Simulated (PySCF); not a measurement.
# CuNH2 (SMILES [NH2][Cu]): MP2/def2-SVP

What is the vertical singlet–triplet gap of CuNH2 at MP2/def2-SVP? 

The results are computed with PySCF 2.14.0.

## (1) The system as given

The species is CuNH2 (4 atoms), meant as a singlet with charge 0. SMILES: `[NH2][Cu]`. Geometry: relaxed at PBE0-D4/def2-TZVP.

Bond lengths: N1–Cu2 1.830 Å, N1–H3 1.019 Å, N1–H4 1.019 Å. Angles: Cu2–N1–H3 107.0°, Cu2–N1–H4 107.0°, H3–N1–H4 104.5°.

## (2) The energy at MP2/def2-SVP

Input file calc.py:

```python
# [NH2][Cu]
from pyscf import gto, scf, mp

mol = gto.M(
    atom='N -0.277300 0.250900 0.117500; Cu 1.383600 -0.301600 0.652600; H -0.862400 -0.581500 0.055500; H -0.188400 0.571900 -0.845900',
    basis='def2-svp',
    max_memory=1860,
    verbose=4,
    charge=0,
)

calc0 = scf.RHF(mol)
calc0.conv_tol = 1e-10
calc0.kernel()
if not calc0.converged:
    calc0 = calc0.newton().run(calc0.mo_coeff, calc0.mo_occ)

pt = mp.MP2(calc0, frozen=6).run()
e_tot = pt.e_tot
print(f'total energy: {e_tot:.8f} hartree')
```

On the command line:

```sh
OMP_NUM_THREADS=1 python calc.py
```

The log of the run:

```text
PySCF version 2.14.0

[INPUT] num. atoms = 4
[INPUT] num. electrons = 38
[INPUT] charge = 0
[INPUT] spin (= nelec alpha-beta = 2S) = 0
[INPUT] symmetry False subgroup None
[INPUT] Mole.unit = angstrom
[INPUT] Symbol           X                Y                Z      unit          X                Y                Z       unit  Magmom
[INPUT]  1 N     -0.277300000000   0.250900000000   0.117500000000 AA   -0.524021054342   0.474132284653   0.222042819636 Bohr   0.0
[INPUT]  2 Cu     1.383600000000  -0.301600000000   0.652600000000 AA    2.614625065948  -0.569941399169   1.233235268891 Bohr   0.0
[INPUT]  3 H     -0.862400000000  -0.581500000000   0.055500000000 AA   -1.629699809825  -1.098875741435   0.104879799913 Bohr   0.0
[INPUT]  4 H     -0.188400000000   0.571900000000  -0.845900000000 AA   -0.356024401868   1.080734370639  -1.598519328770 Bohr   0.0

nuclear repulsion = 79.3977253610887
number of shells = 23
number of NR pGTOs = 111
number of NR cGTOs = 55
basis = def2-svp
ecp = {}

******** <class 'pyscf.scf.hf.RHF'> ********
method = RHF
initial guess = minao
damping factor = 0
level_shift factor = 0
DIIS = <class 'pyscf.scf.diis.CDIIS'>
diis_start_cycle = 1
diis_space = 8
diis_damp = 0
SCF conv_tol = 1e-10
SCF conv_tol_grad = None
SCF max_cycles = 50
direct_scf = True
direct_scf_tol = 1e-13
Set gradient conv threshold to 1e-05
Initial guess from minao.
init E= -1693.74425734373
  HOMO = -0.260757539494512  LUMO = -0.0407097172382072  gap/eV = 5.98781
cycle= 1 E= -1694.18687852724  delta_E= -0.443  |g|= 0.436  |ddm|= 1.73
  HOMO = -0.237074659504515  LUMO = 0.0197943952010142  gap/eV = 6.98976
cycle= 2 E= -1694.20958857951  delta_E= -0.0227  |g|= 0.303  |ddm|= 0.595
  HOMO = -0.301403189917553  LUMO = 0.0214026081707388  gap/eV = 8.78399
cycle= 3 E= -1694.2271897914  delta_E= -0.0176  |g|= 0.0547  |ddm|= 0.218
  HOMO = -0.305937768862782  LUMO = 0.0221511999276132  gap/eV = 8.92776
cycle= 4 E= -1694.22800344053  delta_E= -0.000814  |g|= 0.0219  |ddm|= 0.0752
  HOMO = -0.302419896906772  LUMO = 0.0233915635446182  gap/eV = 8.86578
cycle= 5 E= -1694.22830433715  delta_E= -0.000301  |g|= 0.0126  |ddm|= 0.0501
  HOMO = -0.304400838528521  LUMO = 0.0235363660365691  gap/eV = 8.92363
cycle= 6 E= -1694.22842819833  delta_E= -0.000124  |g|= 0.00499  |ddm|= 0.0356
  HOMO = -0.304979098370509  LUMO = 0.0235959744418262  gap/eV = 8.94098
cycle= 7 E= -1694.22847217537  delta_E= -4.4e-05  |g|= 0.00183  |ddm|= 0.0242
  HOMO = -0.305369352424417  LUMO = 0.023654948708602  gap/eV = 8.95321
cycle= 8 E= -1694.22848017397  delta_E= -8e-06  |g|= 0.000655  |ddm|= 0.0109
  HOMO = -0.305450177023176  LUMO = 0.0236802295152598  gap/eV = 8.95609
cycle= 9 E= -1694.22848108817  delta_E= -9.14e-07  |g|= 0.00021  |ddm|= 0.00389
  HOMO = -0.305462115317095  LUMO = 0.0236915044898849  gap/eV = 8.95673
cycle= 10 E= -1694.22848115713  delta_E= -6.9e-08  |g|= 7.03e-05  |ddm|= 0.000946
  HOMO = -0.305458583997647  LUMO = 0.0236963081084811  gap/eV = 8.95676
cycle= 11 E= -1694.22848116475  delta_E= -7.62e-09  |g|= 1.7e-05  |ddm|= 0.000308
  HOMO = -0.305456610618987  LUMO = 0.0236975856585087  gap/eV = 8.95674
cycle= 12 E= -1694.22848116521  delta_E= -4.53e-10  |g|= 5.65e-06  |ddm|= 7.26e-05
  HOMO = -0.305455734608507  LUMO = 0.0236978094608862  gap/eV = 8.95672
cycle= 13 E= -1694.22848116527  delta_E= -6.23e-11  |g|= 2.67e-06  |ddm|= 2.45e-05
  HOMO = -0.3054557814145  LUMO = 0.0236977941630006  gap/eV = 8.95673
Extra cycle  E= -1694.22848116528  delta_E= -7.28e-12  |g|= 1.82e-06  |ddm|= 6.31e-06
converged SCF energy = -1694.22848116528

******** <class 'pyscf.mp.mp2.RMP2'> ********
nocc = 13, nmo = 49
frozen orbitals 6
E(RMP2) = -1694.79863132365  E_corr = -0.570150158371742
E(SCS-RMP2) = -1694.75144343075  E_corr = -0.522962265478046
E_corr(same-spin) = -0.186020682193897
E_corr(oppo-spin) = -0.384129476177845
total energy: -1694.79863132 hartree
```

Run time: 0.85 s. Hardware: 1 thread of Intel Xeon Platinum 8488C (Sapphire Rapids), shared host; peak memory 0.13 GiB.

## (3) The triplet, same level

Input file input.py:

```python
from pyscf import gto, mp

molecule = gto.Mole()
molecule.atom = 'N -0.277300 0.250900 0.117500; Cu 1.383600 -0.301600 0.652600; H -0.862400 -0.581500 0.055500; H -0.188400 0.571900 -0.845900'
molecule.max_memory = 1860
molecule.verbose = 3
molecule.basis = 'def2-svp'
molecule.spin = 2
molecule.charge = 0
molecule.build()

mf = molecule.UHF()
mf.conv_tol = 1e-10
mf.kernel()
if not mf.converged:
    mf = mf.newton().run(mf.mo_coeff, mf.mo_occ)

pt = mp.MP2(mf, frozen=6).run()
e_final = pt.e_tot
print('E = %.10f Eh' % e_final)
```

On the command line:

```sh
OMP_NUM_THREADS=1 python input.py
```

The log of the run:

```text
WARN: HOMO -0.0407097172382072 >= LUMO -0.260757539494512

converged SCF energy = -1694.17896326192  <S^2> = 2.0152285  2S+1 = 3.0101352
E(UMP2) = -1694.70989048676  E_corr = -0.530927224831784
E(SCS-UMP2) = -1694.66332625343  E_corr = -0.484362991508826
E = -1694.7098904868 Eh
```

Run time: 1.1 s. Hardware: 1 thread of Intel Xeon Platinum 8488C (Sapphire Rapids), shared host; peak memory 0.14 GiB.

## (4) Results

Level: MP2/def2-SVP, 6 core orbitals frozen.

| quantity | value |
| --- | --- |
| singlet: total energy | -1694.79863 Eh |
| singlet: dipole moment (Hartree–Fock density) | 4.75 D |
| singlet: HOMO energy (Hartree–Fock orbitals) | -8.31 eV |
| singlet: LUMO energy (Hartree–Fock orbitals) | 0.64 eV |
| singlet: HOMO–LUMO gap (Hartree–Fock orbitals) | 8.96 eV |
| singlet: correlation energy (6 core orbitals frozen) | -570.2 mEh |
| triplet: total energy | -1694.70989 Eh |
| triplet: dipole moment (Hartree–Fock density) | 4.00 D |
| triplet: HOMO energy (Hartree–Fock orbitals) (highest over α and β) | -4.97 eV |
| triplet: LUMO energy (Hartree–Fock orbitals) (lowest over α and β) | 0.77 eV |
| triplet: correlation energy (6 core orbitals frozen) | -530.9 mEh |
| triplet: ⟨S²⟩ of the reference determinant | 2.015 |
| vertical energy of the triplet above the singlet | 2.415 eV |

**Reading.** At this shape the triplet lies 2.41 eV (233 kJ/mol) above the singlet.
